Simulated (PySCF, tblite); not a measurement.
# GeH3Cl: metal-cation adducts, part 2 of 3

tblite 0.8.0 and PySCF 2.14.0. Atoms count from 0.

### 14 Geometry optimisation at PBE0-D3(BJ)/def2-SVP

This step treats ClGeH3Li+, `[Cl][GeH3].[Li+]`.

The job: settings as JSON, then the geometry in Å.

```
{"job": {"xc": "PBE0", "basis": "def2-SVP", "d3": "d3bj", "grid": 1, "kind": "geom"}, "charge": 1, "multiplicity": 1}
Cl     2.008789     0.070131    -0.002521
Ge    -0.179926     0.018005    -0.011463
H     -0.530632     1.441061    -0.322119
H     -0.492768    -0.436793     1.380866
H     -0.470263    -0.972825    -1.096690
Li     4.121103     0.119587     0.006060
```

The log of the run:

```text
step   0  E = -2545.51156516  max force = 0.017496
step   1  E = -2545.51444468  max force = 0.007157
step   2  E = -2545.51495179  max force = 0.001692
step   3  E = -2545.51496861  max force = 0.000308
step   4  E = -2545.51496941  max force = 0.000057
optimisation converged
```

Run time: 10 s. Hardware: 1 thread of Intel Xeon at 2.80GHz, shared host.

Along the way:

```
step  energy from step 0 (eV)  largest force component (eV/Å)
   0                   0.0000                          0.8997
   1                  -0.0784                          0.3680
   2                  -0.0922                          0.0870
   3                  -0.0926                          0.0158
   4                  -0.0926                          0.0029
```

Distances of close pairs at the start and the end, largest changes first:

```
   bond  before (Å)  after (Å)  change (Å)
Cl0–Ge1       2.189      2.284      +0.094
Cl0–Li5       2.113      2.196      +0.083
 Ge1–H3       1.498      1.525      +0.027
 Ge1–H4       1.498      1.525      +0.027
 Ge1–H2       1.498      1.525      +0.026
```

The final coordinates are the input of the step that follows.

```
                         at the end point                 value
  point group (found at 0.08 Å tolerance)                   C3v
rotational constants (GHz, main isotopes)  74.837, 2.252, 2.252
```

### 15 Harmonic vibrations (ClGeH3Li+): PBE0-D3(BJ)/def2-SVP

The job: settings as JSON, then the geometry in Å.

```
{"job": {"xc": "PBE0", "basis": "def2-SVP", "d3": "d3bj", "grid": 2, "kind": "hessian"}, "charge": 1, "multiplicity": 1}
Cl     2.052540     0.067087    -0.000757
Ge    -0.230711     0.020456    -0.013985
H     -0.559833     1.473884    -0.335473
H     -0.531018    -0.438515     1.408456
H     -0.504489    -0.992028    -1.120352
Li     4.248252     0.119912     0.015528
```

The log of the run:

```text
coarse grid: 26232 points
cycle   1  E = -2545.4837398214  dE = -4.625e-01  |g| = 4.309e-01  |ddm| = 2.112e+00
cycle   2  E = -2545.4800378149  dE =  3.702e-03  |g| = 4.886e-01  |ddm| = 7.651e-01
cycle   3  E = -2545.5149456532  dE = -3.491e-02  |g| = 8.890e-03  |ddm| = 3.781e-01
cycle   4  E = -2545.5149651283  dE = -1.948e-05  |g| = 3.827e-03  |ddm| = 1.588e-02
cycle   5  E = -2545.5149692584  dE = -4.130e-06  |g| = 7.911e-04  |ddm| = 5.363e-03
final grid: 51752 points
cycle   6  E = -2545.5149548287  dE = -3.928e-08  |g| = 7.663e-04  |ddm| = 1.768e-03
cycle   7  E = -2545.5149548490  dE = -2.035e-08  |g| = 7.435e-04  |ddm| = 1.485e-03
cycle   8  E = -2545.5149549459  dE = -9.685e-08  |g| = 3.319e-05  |ddm| = 6.662e-04
cycle   9  E = -2545.5149549461  dE = -1.965e-10  |g| = 4.064e-06  |ddm| = 3.253e-05
cycle  10  E = -2545.5149549461  dE =  3.638e-12  |g| = 4.212e-07  |ddm| = 5.159e-06
converged SCF energy = -2545.5149549461

mode    cm-1
  1     -76.4
  2     -76.4
  3     309.9
  4     441.4
  5     566.9
  6     567.0
  7     832.7
  8     856.0
  9     856.2
 10    2221.0
 11    2254.8
 12    2254.9
ZPE 67.670  H(298)-E 84.928  G(298)-E -5.812 kJ/mol  S 304.34 J/(mol K)
```

Run time: 44 s. Hardware: 1 thread of Intel Xeon at 2.80GHz, shared host; peak memory 1 GiB.

Zero-point energy 67.67 kJ/mol (xTB gave 61.35). The log holds an imaginary mode, so this geometry is no minimum and the value is not that of one.

### 16 Geometry optimisation at PBE0-D3(BJ)/def2-SVP

This step treats ClGeH₃Li+, `[Cl][GeH3].[Li+]`.

The job: settings as JSON, then the geometry in Å.

```
{"job": {"xc": "PBE0", "basis": "def2-SVP", "d3": "d3bj", "grid": 1, "kind": "geom"}, "charge": 1, "multiplicity": 1}
Cl     2.051273     0.120941     0.020229
Ge    -0.230499     0.009004    -0.018448
H     -0.588818     1.454854    -0.343289
H     -0.532838    -0.457514     1.401111
H     -0.472506    -1.010019    -1.127008
Li     4.252167    -0.019803    -0.038917
```

The log of the run:

```text
step   0  E = -2545.51506224  max force = 0.000761
step   1  E = -2545.51552959  max force = 0.002028
step   2  E = -2545.51562418  max force = 0.001536
step   3  E = -2545.51586723  max force = 0.002119
step   4  E = -2545.51630458  max force = 0.004529
step   5  E = -2545.51690877  max force = 0.007895
step   6  E = -2545.51754498  max force = 0.005116
step   7  E = -2545.51807839  max force = 0.001222
step   8  E = -2545.51800692  max force = 0.001283
step   9  E = -2545.51807702  max force = 0.000657
step  10  E = -2545.51809063  max force = 0.000378
optimisation converged
```

Wall time 24 s (1 thread of Intel Xeon at 2.80GHz, shared host).

Along the way: (the energy doesn't fall at every step)

```
step  energy from step 0 (eV)  largest force component (eV/Å)
   0                   0.0000                          0.0391
   1                  -0.0127                          0.1043
   2                  -0.0153                          0.0790
   3                  -0.0219                          0.1090
   4                  -0.0338                          0.2329
   5                  -0.0502                          0.4060
   6                  -0.0676                          0.2631
   7                  -0.0821                          0.0628
   8                  -0.0801                          0.0660
   9                  -0.0820                          0.0338
  10                  -0.0824                          0.0194
```

Close pairs (by a distance rule), those that changed most:

```
   bond  before (Å)  after (Å)  change (Å)
Cl0–Li5       2.206      2.221      +0.015
Cl0–Ge1       2.285      2.281      -0.004
 Ge1–H4       1.525      1.528      +0.003
 Ge1–H2       1.525      1.523      -0.001
 Ge1–H3       1.525      1.525      +0.000
```

The next job starts from the end point, and lists it.

```
                         at the end point                 value
  point group (found at 0.08 Å tolerance)                    C1
rotational constants (GHz, main isotopes)  24.424, 2.623, 2.446
```

### 17 Harmonic vibrations (ClGeH₃Li+): PBE0-D3(BJ)/def2-SVP

The job: settings as JSON, then the geometry in Å.

```
{"job": {"xc": "PBE0", "basis": "def2-SVP", "d3": "d3bj", "grid": 2, "kind": "hessian"}, "charge": 1, "multiplicity": 1}
Cl     2.007344     0.674097     0.422656
Ge    -0.127023     0.038004    -0.069296
H     -0.726695     1.354483    -0.546530
H     -0.619857    -0.488009     1.274262
H      0.081798    -1.024292    -1.147810
Li     3.864010    -0.454874    -0.037525
```

The log of the run:

```text
coarse grid: 26232 points
cycle   1  E = -2545.4863509185  dE = -4.620e-01  |g| = 4.293e-01  |ddm| = 2.117e+00
cycle   2  E = -2545.4806323076  dE =  5.719e-03  |g| = 4.961e-01  |ddm| = 7.817e-01
cycle   3  E = -2545.5180638515  dE = -3.743e-02  |g| = 8.497e-03  |ddm| = 3.982e-01
cycle   4  E = -2545.5180862262  dE = -2.237e-05  |g| = 3.832e-03  |ddm| = 1.716e-02
cycle   5  E = -2545.5180904546  dE = -4.228e-06  |g| = 7.788e-04  |ddm| = 4.960e-03
final grid: 51752 points
cycle   6  E = -2545.5180511166  dE = -4.893e-08  |g| = 6.863e-04  |ddm| = 1.771e-03
cycle   7  E = -2545.5180511263  dE = -9.695e-09  |g| = 6.869e-04  |ddm| = 1.646e-03
cycle   8  E = -2545.5180512506  dE = -1.243e-07  |g| = 7.421e-05  |ddm| = 8.160e-04
cycle   9  E = -2545.5180512512  dE = -6.839e-10  |g| = 5.820e-06  |ddm| = 3.979e-05
cycle  10  E = -2545.5180512513  dE = -1.273e-11  |g| = 7.682e-07  |ddm| = 6.350e-06
converged SCF energy = -2545.5180512513

mode    cm-1
  1      16.2
  2      84.1
  3     332.9
  4     430.3
  5     572.8
  6     580.2
  7     834.0
  8     855.8
  9     859.4
 10    2213.5
 11    2243.8
 12    2257.5
ZPE 67.472  H(298)-E 84.945  G(298)-E -11.045 kJ/mol  S 321.95 J/(mol K)
```

It took 44 s on 1 thread of Intel Xeon at 2.80GHz, shared host; peak memory 1 GiB.

Zero-point energy 67.47 kJ/mol (xTB gave 61.35).

### 18 Single point (ClGeH3Li+): wB97X-D3(BJ)/def2-TZVP

Geometry: PBE0-D3(BJ)/def2-SVP.

The job: settings as JSON, then the geometry in Å.

```
{"job": {"kind": "sp", "xc": "wB97X", "basis": "def2-TZVP", "d3": "d3bj", "grid": 2}, "charge": 1, "multiplicity": 1}
Cl     2.007344     0.674097     0.422656
Ge    -0.127023     0.038004    -0.069296
H     -0.726695     1.354483    -0.546530
H     -0.619857    -0.488009     1.274262
H      0.081798    -1.024292    -1.147810
Li     3.864010    -0.454874    -0.037525
```

The log of the run:

```text
coarse grid: 26232 points
cycle   1  E = -2546.2945307531  dE = -5.142e-01  |g| = 6.837e-01  |ddm| = 1.680e+00
cycle   2  E = -2546.3134915935  dE = -1.896e-02  |g| = 7.070e-01  |ddm| = 6.452e-01
cycle   3  E = -2546.3518073747  dE = -3.832e-02  |g| = 2.802e-02  |ddm| = 2.664e-01
cycle   4  E = -2546.3521131464  dE = -3.058e-04  |g| = 1.289e-02  |ddm| = 4.708e-02
cycle   5  E = -2546.3521599369  dE = -4.679e-05  |g| = 3.207e-03  |ddm| = 1.446e-02
cycle   6  E = -2546.3521626303  dE = -2.693e-06  |g| = 4.597e-04  |ddm| = 4.154e-03
final grid: 51752 points
cycle   7  E = -2546.3521095489  dE = -1.293e-07  |g| = 2.816e-04  |ddm| = 7.892e-04
cycle   8  E = -2546.3521095647  dE = -1.577e-08  |g| = 2.284e-04  |ddm| = 3.037e-04
cycle   9  E = -2546.3521095694  dE = -4.688e-09  |g| = 3.977e-05  |ddm| = 1.046e-04
converged SCF energy = -2546.3521095694
```

Wall time 3.4 s (1 thread of Intel Xeon at 2.80GHz, shared host).

### 19 Geometry optimisation with GFN2-xTB

This step treats ClGeH3Mg (+2), `[Cl][GeH3].[Mg+2]`.

The job: settings as JSON, then the geometry in Å.

```
{"job": {"kind": "relax", "xc": "GFN2-xTB", "basis": "xTB"}, "charge": 2, "multiplicity": 1}
Cl     2.029600    -0.027100    -0.019200
Ge    -0.160900     0.014400    -0.029300
H     -0.575700     1.436000    -0.305800
H     -0.612900    -0.426800     1.367200
H     -0.629000    -0.972000    -1.081400
Mg     4.541000     0.228100     0.025100
```

The log of the run:

```text
step      E/eV     max force
  0    -203.21718    0.992
  1    -203.24916    0.922
  2    -203.50541    0.664
  3    -203.52377    0.723
  4    -203.55258    0.657
  5    -203.61439    0.449
  6    -203.62223    0.353
  7    -203.62982    0.200
  8    -203.63402    0.253
  9    -203.64001    0.376
 10    -203.64843    0.459
 11    -203.65882    0.440
 12    -203.67114    0.346
 13    -203.68433    0.398
 14    -203.69503    0.438
 15    -203.70557    0.402
 16    -203.71760    0.312
 17    -203.72444    0.175
 18    -203.72658    0.159
 19    -203.72834    0.176
 20    -203.73093    0.181
 21    -203.73557    0.186
 22    -203.74131    0.198
 23    -203.74527    0.168
 24    -203.74699    0.129
 25    -203.74830    0.139
 26    -203.75081    0.149
 27    -203.75556    0.172
 28    -203.75963    0.143
 29    -203.76164    0.089
 30    -203.76239    0.048
 31    -203.76255    0.044
 32    -203.76280    0.038
 33    -203.76311    0.046
 34    -203.76349    0.065
 35    -203.76381    0.068
 36    -203.76398    0.043
 37    -203.76404    0.018
 38    -203.76407    0.017
 39    -203.76409    0.020
 40    -203.76416    0.035
 41    -203.76430    0.058
 42    -203.76456    0.079
 43    -203.76489    0.074
 44    -203.76510    0.037
 45    -203.76515    0.007
```

Step by step: (not every step is listed)

```
step  energy from step 0 (eV)  largest force (eV/Å)
   0                   0.0000                0.9918
   1                  -0.0320                0.9216
   2                  -0.2882                0.6637
   3                  -0.3066                0.7227
   4                  -0.3354                0.6565
   5                  -0.3972                0.4490
   6                  -0.4050                0.3529
   7                  -0.4126                0.1999
   8                  -0.4168                0.2531
  11                  -0.4416                0.4396
  14                  -0.4778                0.4380
  17                  -0.5073                0.1754
  20                  -0.5137                0.1807
  23                  -0.5281                0.1685
  26                  -0.5336                0.1492
  29                  -0.5445                0.0886
  32                  -0.5456                0.0379
  35                  -0.5466                0.0676
  38                  -0.5469                0.0171
  40                  -0.5470                0.0346
  41                  -0.5471                0.0576
  42                  -0.5474                0.0788
  43                  -0.5477                0.0741
  44                  -0.5479                0.0373
  45                  -0.5480                0.0071
```

Close pairs (by a distance rule), those that changed most:

```
   bond  before (Å)  after (Å)  change (Å)
Cl0–Mg5       2.525      2.227      -0.298
Cl0–Ge1       2.191      2.387      +0.196
 Ge1–H4       1.516      1.567      +0.051
 Ge1–H2       1.506      1.530      +0.024
 Ge1–H3       1.533      1.530      -0.003
```

The next job starts from the end point, and lists it.

### 20 Infrared spectrum with GFN2-xTB

The job: settings as JSON, then the geometry in Å.

```
{"job": {"kind": "ir", "xc": "GFN2-xTB", "basis": "xTB"}, "charge": 2, "multiplicity": 1}
Cl     2.067529    -0.295302    -0.393585
Ge    -0.235660     0.106248     0.086107
H     -0.573667     1.532278    -0.354254
H     -0.522207    -0.403036     1.499742
H     -0.286550    -0.977202    -1.044789
Mg     4.142674     0.289592     0.163471
```

The log of the run:

```text
mode    cm-1     km/mol
  1      80.9      4.20
  2     136.9      8.68
  3     177.3     16.13
  4     261.5     26.33
  5     291.7      2.48
  6     443.8     43.61
  7     554.7     17.88
  8     656.3     23.91
  9     688.3     66.31
 10    1557.2    203.38
 11    1790.0     45.01
 12    1852.8     24.53
ZPE 50.790  H(298)-E 70.283  G(298)-E -30.406 kJ/mol  S 337.71 J/(mol K)
```

Which atoms move in the most intense modes:

```
cm⁻¹  km/mol                      atoms
 262    26.3           H3 45 %, H2 45 %
 444    43.6  H4 47 %, H2 24 %, H3 24 %
 555    17.9  H4 52 %, H3 22 %, H2 22 %
 656    23.9  H4 46 %, H2 26 %, H3 25 %
 688    66.3           H2 47 %, H3 46 %
1557   203.4                    H4 95 %
1790    45.0           H2 51 %, H3 45 %
1853    24.5           H3 52 %, H2 46 %
```

### 21 Geometry optimisation at PBE0-D3(BJ)/def2-SVP

This step treats ClGeH₃Mg (+2), `[Cl][GeH3].[Mg+2]`.

The job, as its differences from that of step 20:

```diff
@@ -1,2 +1,2 @@
-{"job": {"kind": "ir", "xc": "GFN2-xTB", "basis": "xTB"}, "charge": 2, "multiplicity": 1}
+{"job": {"xc": "PBE0", "basis": "def2-SVP", "d3": "d3bj", "grid": 1, "kind": "geom"}, "charge": 2, "multiplicity": 1}
 Cl     2.067529    -0.295302    -0.393585
```

The log of the run:

```text
step   0  E = -2737.41182818  max force = 0.029314
step   1  E = -2737.41955528  max force = 0.018617
step   2  E = -2737.42223976  max force = 0.008283
step   3  E = -2737.42324559  max force = 0.004725
step   4  E = -2737.42339506  max force = 0.003109
step   5  E = -2737.42351730  max force = 0.000753
step   6  E = -2737.42353516  max force = 0.001398
step   7  E = -2737.42355360  max force = 0.000967
step   8  E = -2737.42356940  max force = 0.000516
step   9  E = -2737.42357070  max force = 0.000427
optimisation converged
```

Run time: 28 s. Hardware: 1 thread of Intel Xeon at 2.80GHz, shared host.

The steps of the relaxation:

```
step  energy from step 0 (eV)  largest force component (eV/Å)
   0                   0.0000                          1.5074
   1                  -0.2103                          0.9573
   2                  -0.2833                          0.4259
   3                  -0.3107                          0.2430
   4                  -0.3148                          0.1599
   5                  -0.3181                          0.0387
   6                  -0.3186                          0.0719
   7                  -0.3191                          0.0497
   8                  -0.3195                          0.0265
   9                  -0.3195                          0.0220
```

Close pairs (by a distance rule), those that changed most:

```
   bond  before (Å)  after (Å)  change (Å)
Cl0–Ge1       2.387      2.671      +0.284
 Ge1–H4       1.567      1.524      -0.043
 Ge1–H2       1.530      1.524      -0.006
 Ge1–H3       1.530      1.524      -0.005
Cl0–Mg5       2.227      2.232      +0.005
```

The next job starts from the end point, and lists it.

```
                         at the end point                 value
  point group (found at 0.08 Å tolerance)                    Cs
rotational constants (GHz, main isotopes)  32.096, 1.069, 1.049
```

### 22 Harmonic vibrations (ClGeH3Mg (+2)): PBE0-D3(BJ)/def2-SVP

The job: settings as JSON, then the geometry in Å.

```
{"job": {"xc": "PBE0", "basis": "def2-SVP", "d3": "d3bj", "grid": 2, "kind": "hessian"}, "charge": 2, "multiplicity": 1}
Cl     2.243901    -0.163189    -0.268167
Ge    -0.413093    -0.019180    -0.038276
H     -0.502955     1.460096    -0.392762
H     -0.450968    -0.442537     1.425422
H     -0.568389    -1.069017    -1.131741
Mg     4.283693     0.486393     0.362099
```

The log of the run:

```text
coarse grid: 27384 points
cycle   1  E = -2737.3764974394  dE =  3.333e-02  |g| = 4.655e-01  |ddm| = 2.571e+00
cycle   2  E = -2737.3869863010  dE = -1.049e-02  |g| = 5.002e-01  |ddm| = 1.019e+00
cycle   3  E = -2737.4233984528  dE = -3.641e-02  |g| = 2.334e-02  |ddm| = 4.119e-01
cycle   4  E = -2737.4235432433  dE = -1.448e-04  |g| = 1.014e-02  |ddm| = 4.302e-02
cycle   5  E = -2737.4235670824  dE = -2.384e-05  |g| = 3.579e-03  |ddm| = 1.664e-02
cycle   6  E = -2737.4235706681  dE = -3.586e-06  |g| = 3.548e-04  |ddm| = 4.779e-03
final grid: 52432 points
cycle   7  E = -2737.4235019464  dE = -2.621e-08  |g| = 2.327e-04  |ddm| = 6.129e-04
cycle   8  E = -2737.4235019520  dE = -5.640e-09  |g| = 1.812e-04  |ddm| = 4.018e-04
cycle   9  E = -2737.4235019610  dE = -8.925e-09  |g| = 2.506e-05  |ddm| = 2.143e-04
cycle  10  E = -2737.4235019611  dE = -1.510e-10  |g| = 1.520e-06  |ddm| = 3.245e-05
cycle  11  E = -2737.4235019612  dE = -3.593e-11  |g| = 2.749e-07  |ddm| = 2.361e-06
converged SCF energy = -2737.4235019612

mode    cm-1
  1       9.6
  2      42.9
  3     123.0
  4     391.7
  5     394.9
  6     446.1
  7     789.7
  8     842.9
  9     845.2
 10    2212.0
 11    2268.5
 12    2269.7
ZPE 63.619  H(298)-E 82.929  G(298)-E -19.937 kJ/mol  S 345.01 J/(mol K)
```

Run time: 62 s. Hardware: 1 thread of Intel Xeon at 2.80GHz, shared host; peak memory 1.1 GiB.

Zero-point energy 63.62 kJ/mol (xTB gave 50.79).

### 23 Single point (ClGeH₃Mg (+2)): wB97X-D3(BJ)/def2-TZVP

Geometry: PBE0-D3(BJ)/def2-SVP.

The job: settings as JSON, then the geometry in Å.

```
{"job": {"kind": "sp", "xc": "wB97X", "basis": "def2-TZVP", "d3": "d3bj", "grid": 2}, "charge": 2, "multiplicity": 1}
Cl     2.243901    -0.163189    -0.268167
Ge    -0.413093    -0.019180    -0.038276
H     -0.502955     1.460096    -0.392762
H     -0.450968    -0.442537     1.425422
H     -0.568389    -1.069017    -1.131741
Mg     4.283693     0.486393     0.362099
```

The log of the run:

```text
coarse grid: 27384 points
cycle   1  E = -2738.3430454476  dE =  2.067e-03  |g| = 7.186e-01  |ddm| = 2.159e+00
cycle   2  E = -2738.3855222404  dE = -4.248e-02  |g| = 7.068e-01  |ddm| = 7.491e-01
cycle   3  E = -2738.4198866146  dE = -3.436e-02  |g| = 4.158e-02  |ddm| = 2.615e-01
cycle   4  E = -2738.4205307908  dE = -6.442e-04  |g| = 1.410e-02  |ddm| = 6.977e-02
cycle   5  E = -2738.4206165157  dE = -8.572e-05  |g| = 4.464e-03  |ddm| = 2.140e-02
cycle   6  E = -2738.4206267226  dE = -1.021e-05  |g| = 1.390e-03  |ddm| = 7.904e-03
cycle   7  E = -2738.4206281573  dE = -1.435e-06  |g| = 4.377e-04  |ddm| = 2.990e-03
final grid: 52432 points
cycle   8  E = -2738.4205371199  dE = -1.534e-07  |g| = 2.324e-04  |ddm| = 1.056e-03
cycle   9  E = -2738.4205371461  dE = -2.622e-08  |g| = 1.666e-04  |ddm| = 3.841e-04
cycle  10  E = -2738.4205371515  dE = -5.374e-09  |g| = 4.836e-05  |ddm| = 1.326e-04
converged SCF energy = -2738.4205371515
```

Run time: 4.4 s. Hardware: 1 thread of Intel Xeon at 2.80GHz, shared host.

(Continued in part 3 of 3.)
